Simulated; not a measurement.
**Molecular dynamics of MgH₃Cl₂O₁₀, charge -1**

Input:

```yaml
accuracy: low
crystal:
  lattice:
    - [7.337758, -2.661491, 0.0]
    - [7.337758, 2.661491, 0.0]
    - [-1.732343, 0.0, 5.269355]
  atoms:
    - { symbol: Mg, position: [0.01864564, -0.00736299, 0.53249081] }
    - { symbol: H, position: [0.23549673, 0.02811232, 0.34017289] }
    - { symbol: H, position: [0.68474256, 1.05667131, 0.66752126] }
    - { symbol: H, position: [0.90079249, 0.73537784, 0.56678082] }
    - { symbol: Cl, position: [0.59550603, 0.65127691, 0.91659822] }
    - { symbol: Cl, position: [0.34974227, 0.40646901, 0.18592463] }
    - { symbol: O, position: [0.85087476, 0.89845355, 0.59069932] }
    - { symbol: O, position: [0.11186233, 0.12623863, 0.46147902] }
    - { symbol: O, position: [0.32127824, 0.3191075, 0.90994343] }
    - { symbol: O, position: [0.63212747, 0.69657958, 0.19534909] }
    - { symbol: O, position: [0.7388223, 0.37237642, 0.82874626] }
    - { symbol: O, position: [0.63015935, 0.2622612, 0.2632205] }
    - { symbol: O, position: [0.18482347, 0.69042152, 0.23274574] }
    - { symbol: O, position: [0.29947957, 0.8104261, 0.85212923] }
    - { symbol: O, position: [0.26769149, 0.36450193, 0.34641567] }
    - { symbol: O, position: [0.66196379, 0.72834985, 0.77524711] }
total_charge: -1
basis:
  ecutwfc: 420.0
kpoints:
  mp_grid: { grid: [2, 2, 2] }
hamiltonian:
  xc: pbe
scf:
  occupations: { method: fermi_dirac, width: 0.05 }
  lower_state_search: "off"
  max_iter: 72
md:
  timestep: 0.5
  n_steps: 200
  ensemble: nvt_nose_hoover
  temperature: 800.0
  initial_velocities: zero
  seed: 268547
  nose_hoover: { tau: 100.0, chain_length: 1 }
```

Launched with:

```bash
$ dft run input.yaml --threads 1 --pin off --max-ram 3072MiB --backend cpu --events-out ev --progress --plain --runs-dir out
```

It goes on from the last frame of an earlier run, with new velocities.

Output, in part (step lines):

```
md step     0: t =     0.00 fs  T =     0.0 K  F+E_penalty+E_count = -9785.63577043 eV  E_kin = 0.000000 eV  conserved = -9785.63577043 eV  (12 SCF iters)
md step     1: t =     0.50 fs  T =     1.6 K  F+E_penalty+E_count = -9785.63891223 eV  E_kin = 0.003126 eV  conserved = -9785.63578606 eV  (5 SCF iters)
md step     2: t =     1.00 fs  T =     6.3 K  F+E_penalty+E_count = -9785.64809288 eV  E_kin = 0.012265 eV  conserved = -9785.63582851 eV  (6 SCF iters)
md step     3: t =     1.50 fs  T =    13.8 K  F+E_penalty+E_count = -9785.66264707 eV  E_kin = 0.026764 eV  conserved = -9785.63588640 eV  (6 SCF iters)
md step     4: t =     2.00 fs  T =    23.6 K  F+E_penalty+E_count = -9785.68166581 eV  E_kin = 0.045729 eV  conserved = -9785.63594616 eV  (7 SCF iters)
md step     5: t =     2.50 fs  T =    35.2 K  F+E_penalty+E_count = -9785.70420770 eV  E_kin = 0.068232 eV  conserved = -9785.63599769 eV  (3 SCF iters)
md step     6: t =     3.00 fs  T =    48.2 K  F+E_penalty+E_count = -9785.72945748 eV  E_kin = 0.093464 eV  conserved = -9785.63603822 eV  (2 SCF iters)
md step     7: t =     3.50 fs  T =    62.3 K  F+E_penalty+E_count = -9785.75677110 eV  E_kin = 0.120777 eV  conserved = -9785.63607261 eV  (3 SCF iters)
[... lines left out ...]
md step   199: t =    99.50 fs  T =   359.0 K  F+E_penalty+E_count = -9785.98929766 eV  E_kin = 0.695973 eV  conserved = -9785.63629427 eV  (4 SCF iters)
md step   200: t =   100.00 fs  T =   351.4 K  F+E_penalty+E_count = -9785.96952945 eV  E_kin = 0.681385 eV  conserved = -9785.63620503 eV  (8 SCF iters)
```

The steps, from the saved trajectory:

```json
{"time (fs)": "0.0", "T (K)": "0", "potential energy less start (eV)": "0.000", "conserved less start (meV/atom)": "0.00"}
{"time (fs)": "3.0", "T (K)": "48", "potential energy less start (eV)": "-0.094", "conserved less start (meV/atom)": "-0.02"}
{"time (fs)": "6.0", "T (K)": "137", "potential energy less start (eV)": "-0.266", "conserved less start (meV/atom)": "-0.04"}
{"time (fs)": "9.0", "T (K)": "191", "potential energy less start (eV)": "-0.370", "conserved less start (meV/atom)": "-0.03"}
{"time (fs)": "12.0", "T (K)": "207", "potential energy less start (eV)": "-0.397", "conserved less start (meV/atom)": "-0.03"}
{"time (fs)": "15.0", "T (K)": "192", "potential energy less start (eV)": "-0.367", "conserved less start (meV/atom)": "-0.03"}
{"time (fs)": "18.0", "T (K)": "163", "potential energy less start (eV)": "-0.307", "conserved less start (meV/atom)": "-0.02"}
{"time (fs)": "21.0", "T (K)": "165", "potential energy less start (eV)": "-0.308", "conserved less start (meV/atom)": "-0.02"}
{"time (fs)": "24.0", "T (K)": "185", "potential energy less start (eV)": "-0.343", "conserved less start (meV/atom)": "-0.03"}
{"time (fs)": "27.0", "T (K)": "172", "potential energy less start (eV)": "-0.314", "conserved less start (meV/atom)": "-0.03"}
{"time (fs)": "30.0", "T (K)": "132", "potential energy less start (eV)": "-0.232", "conserved less start (meV/atom)": "-0.01"}
{"time (fs)": "33.0", "T (K)": "135", "potential energy less start (eV)": "-0.233", "conserved less start (meV/atom)": "-0.01"}
{"time (fs)": "36.0", "T (K)": "180", "potential energy less start (eV)": "-0.317", "conserved less start (meV/atom)": "-0.03"}
{"time (fs)": "39.0", "T (K)": "209", "potential energy less start (eV)": "-0.365", "conserved less start (meV/atom)": "-0.03"}
{"time (fs)": "42.0", "T (K)": "230", "potential energy less start (eV)": "-0.397", "conserved less start (meV/atom)": "-0.02"}
{"time (fs)": "45.0", "T (K)": "272", "potential energy less start (eV)": "-0.470", "conserved less start (meV/atom)": "-0.03"}
{"time (fs)": "48.0", "T (K)": "291", "potential energy less start (eV)": "-0.493", "conserved less start (meV/atom)": "-0.04"}
{"time (fs)": "51.0", "T (K)": "239", "potential energy less start (eV)": "-0.381", "conserved less start (meV/atom)": "-0.02"}
{"time (fs)": "54.0", "T (K)": "176", "potential energy less start (eV)": "-0.249", "conserved less start (meV/atom)": "-0.01"}
{"time (fs)": "57.0", "T (K)": "170", "potential energy less start (eV)": "-0.228", "conserved less start (meV/atom)": "-0.01"}
{"time (fs)": "60.0", "T (K)": "204", "potential energy less start (eV)": "-0.286", "conserved less start (meV/atom)": "-0.02"}
{"time (fs)": "63.0", "T (K)": "248", "potential energy less start (eV)": "-0.357", "conserved less start (meV/atom)": "-0.03"}
{"time (fs)": "66.0", "T (K)": "273", "potential energy less start (eV)": "-0.390", "conserved less start (meV/atom)": "-0.03"}
{"time (fs)": "69.0", "T (K)": "244", "potential energy less start (eV)": "-0.319", "conserved less start (meV/atom)": "-0.02"}
{"time (fs)": "72.0", "T (K)": "186", "potential energy less start (eV)": "-0.193", "conserved less start (meV/atom)": "0.00"}
{"time (fs)": "75.0", "T (K)": "188", "potential energy less start (eV)": "-0.185", "conserved less start (meV/atom)": "0.00"}
{"time (fs)": "78.0", "T (K)": "245", "potential energy less start (eV)": "-0.282", "conserved less start (meV/atom)": "-0.03"}
{"time (fs)": "81.0", "T (K)": "266", "potential energy less start (eV)": "-0.304", "conserved less start (meV/atom)": "-0.03"}
{"time (fs)": "84.0", "T (K)": "244", "potential energy less start (eV)": "-0.243", "conserved less start (meV/atom)": "-0.02"}
{"time (fs)": "87.0", "T (K)": "221", "potential energy less start (eV)": "-0.179", "conserved less start (meV/atom)": "-0.01"}
{"time (fs)": "90.0", "T (K)": "218", "potential energy less start (eV)": "-0.157", "conserved less start (meV/atom)": "-0.01"}
{"time (fs)": "93.0", "T (K)": "251", "potential energy less start (eV)": "-0.203", "conserved less start (meV/atom)": "0.00"}
{"time (fs)": "96.0", "T (K)": "327", "potential energy less start (eV)": "-0.326", "conserved less start (meV/atom)": "-0.02"}
{"time (fs)": "99.0", "T (K)": "364", "potential energy less start (eV)": "-0.368", "conserved less start (meV/atom)": "-0.04"}
```

The run went to its last step. The conserved energy stayed within 0.042 meV per atom of its start (net change -0.027 meV per atom), so the integration is sound. The mean temperature of the second half is 70 % below the set value. A run of 0.1 ps of so small a system gives no equilibrium averages. Limits of this set-up: coarse k mesh, low accuracy level, charged cell in a uniform background, uncorrected.

Mean squared displacements from the first frame to the last, about the centre of mass: Mg 0.14 Å², H 0.36 Å², Cl 0.02 Å², O 0.05 Å².

Last frame:

```xyz
16
Lattice="7.3378 -2.6615 0.0000 7.3378 2.6615 0.0000 -1.7323 0.0000 5.2694" Properties=species:S:1:pos:R:3
Mg -0.701 0.272 2.799
H 1.486 -0.564 1.984
H 11.145 0.555 3.815
H 11.607 -0.810 3.158
Cl 7.439 0.080 4.717
Cl 5.268 0.143 1.025
O 11.907 0.083 3.438
O 1.093 0.239 2.362
O 3.281 0.076 4.909
O 9.354 0.202 0.872
O 6.597 -1.131 4.511
O 6.169 -0.973 1.444
O 5.978 1.388 1.303
O 6.559 1.203 4.231
O 4.056 0.072 1.827
O 8.649 0.059 3.973
```

Time of the run: 6.2 min on 1 thread of AMD EPYC 7R13 Processor (Zen 3), with other jobs on the host, peak memory 0.59 GiB.
